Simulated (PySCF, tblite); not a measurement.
# C₅H₂BrClO₂: geometry, infrared bands and NMR shifts

What infrared bands and NMR shifts should C₅H₂BrClO₂ (`O=C(Br)c1occc1Cl`) show?

Computed with tblite 0.8.0 and PySCF 2.14.0, with density-fitted response routines of our own, on a single molecule in the gas phase. Atoms count from 0, in the outputs and in this text.

## Step 1: The molecule as given

11 atoms, charge 0, multiplicity 1; geometry from: force field or distance geometry start.

Bonds of the start (Å): O0–C1 1.28, C1–Br2 1.90, C1–C3 1.48, C3–O4 1.32, O4–C5 1.32, C5–C6 1.38, C6–C7 1.40, C7–Cl8 1.74, C7–C3 1.40, C5–H9 1.08, C6–H10 1.08.

## Step 2: Geometry optimisation with GFN2-xTB

Job settings and geometry (Å):

```
{"job": {"kind": "relax", "xc": "GFN2-xTB", "basis": "xTB"}, "charge": 0, "multiplicity": 1}
O      2.528300     0.752200     0.697100
C      1.992000    -0.276100     0.162500
Br     3.024400    -1.799100    -0.329700
C      0.529000    -0.203900    -0.023300
O     -0.225200    -1.164200    -0.530700
C     -1.488700    -0.791000    -0.565900
C     -1.561700     0.479100    -0.030300
C     -0.269400     0.881500     0.341600
Cl     0.225900     2.385100     1.066400
H     -2.323000    -1.373500    -0.934400
H     -2.426300     1.112500     0.120800
```

Command:

```bash
$ OMP_NUM_THREADS=1 python probes_run.py task.json out
```

One launch serves the whole session: the jobs run in the order shown.

**Question.** This job is followed by: GFN2-xTB harmonic vibrations, gas phase; GIAO PBE0/pcSseg-1 NMR shielding, non-relativistic, gas phase. What will the session give for the following? strongest single infrared mode (GFN2-xTB); zero-point energy (GFN2-xTB); 13C shifts against TMS (PBE0/pcSseg-1); 1H shifts against TMS (PBE0/pcSseg-1); 17O shifts against H2O (PBE0/pcSseg-1); 79Br shifts against HBr (PBE0/pcSseg-1); 35Cl shifts against HCl (PBE0/pcSseg-1).

As calculated:

| quantity | value |
| --- | --- |
| strongest single infrared mode (GFN2-xTB) | 1808 cm⁻¹, 379 km/mol |
| zero-point energy (GFN2-xTB) | 36.7 kcal/mol |
| 13C shifts against TMS (PBE0/pcSseg-1) | 168.7, 154.0, 146.0, 143.0, 123.9 ppm |
| 1H shifts against TMS (PBE0/pcSseg-1) | 7.74, 6.83 ppm |
| 17O shifts against H2O (PBE0/pcSseg-1) | 577.2, 314.1 ppm |
| 79Br shifts against HBr (PBE0/pcSseg-1) | 1009 ppm |
| 35Cl shifts against HCl (PBE0/pcSseg-1) | 188 ppm |

Relaxing lowered the energy by 0.602 eV in 29 steps; the close pair that moved most is O0–C1, from 1.277 to 1.187 Å. No mode is imaginary among the 27: a minimum at this level. The strongest single mode, at 1808 cm⁻¹, moves mainly C1 and O0. GFN2-xTB is a fitted tight-binding method: band positions and strengths are rough. Its intensities can rank the bands wrongly. C1 stands next to heavy halogen, whose spin-orbit shielding this run leaves out, so the computed shift lies too far downfield, most of all for carbon beside Br or I. At PBE0/pcSseg-1: The widest tensor belongs to Br2: span 1998 ppm, with a paramagnetic part of -1509 ppm. NICS(1)zz of -23 ppm above the planar ring from C3 marks a diatropic (aromatic) ring current. Spin-orbit coupling is left out, which matters for shieldings and couplings at and beside the heavy atoms.

Wall times with 11 atoms in the input: PBE0/pcSseg-1 NMR shielding in PySCF, 32 s, on one thread of Arm Neoverse V1. The hosts were shared with other jobs.
